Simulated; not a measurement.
# Cs3Ba: the cost of one run

Computed with an electronic-structure code (DFT PBE, scalar-relativistic, plane waves, PAW, unless a step's input says otherwise).

### Step 1. The system as given

Symmetry: Fm-3m, No. 225, cubic system. The conventional cell has a = 11.029 Å, b = 11.029 Å, c = 11.029 Å, α = 90.00°, β = 90.00°, γ = 90.00°.

Structure file:

```xyz
4
Lattice="0.0000 5.5144 5.5144 5.5144 0.0000 5.5144 5.5144 5.5144 0.0000" Properties=species:S:1:pos:R:3 pbc="T T T"
Rb    2.7572    2.7572    2.7572
Rb    8.2716    8.2716    8.2716
Rb    5.5144    5.5144    5.5144
Ba    0.0000    0.0000    0.0000
```

The structure comes from the Materials Project (structure only).

### Step 2. Substitution of an element, cell strained: Rb → Cs, first probe

What differs from the listed cell: Cs takes all sites of Rb, and lengths are scaled by 1.049 as a first guess of the size; strain xx, yy, zz, yz, xz, xy = -1.7, -1.7, -1.7, +0.0, +0.0, +0.0 %.

File input.yaml:

```yaml
crystal:
  lattice:
    - [0.0, 5.6860548297, 5.6860548297]
    - [5.6860548297, 0.0, 5.6860548297]
    - [5.6860548297, 5.6860548297, 0.0]
  atoms:
    - { symbol: Cs, position: [0.25, 0.25, 0.25] }
    - { symbol: Cs, position: [0.75, 0.75, 0.75] }
    - { symbol: Cs, position: [0.5, 0.5, 0.5] }
    - { symbol: Ba, position: [0.0, 0.0, 0.0] }
basis:
  ecutwfc: 420
kpoints:
  mp_grid: { grid: [4, 4, 4] }
hamiltonian:
  xc: pbe
scf:
  occupations: { method: gaussian, width: 0.1 }
output:
  forces: true
  stress: true
  eigenvalues: true
```

Launch:

```
> dft run input.yaml --threads 1 --pin off --max-ram 1331MiB --backend cpu --events-out ev --progress --plain --runs-dir out
```

What time and memory should one allow on 1 thread of an x86-64 CPU, shared host?

About 12 s, with a peak of 0.53 GiB.
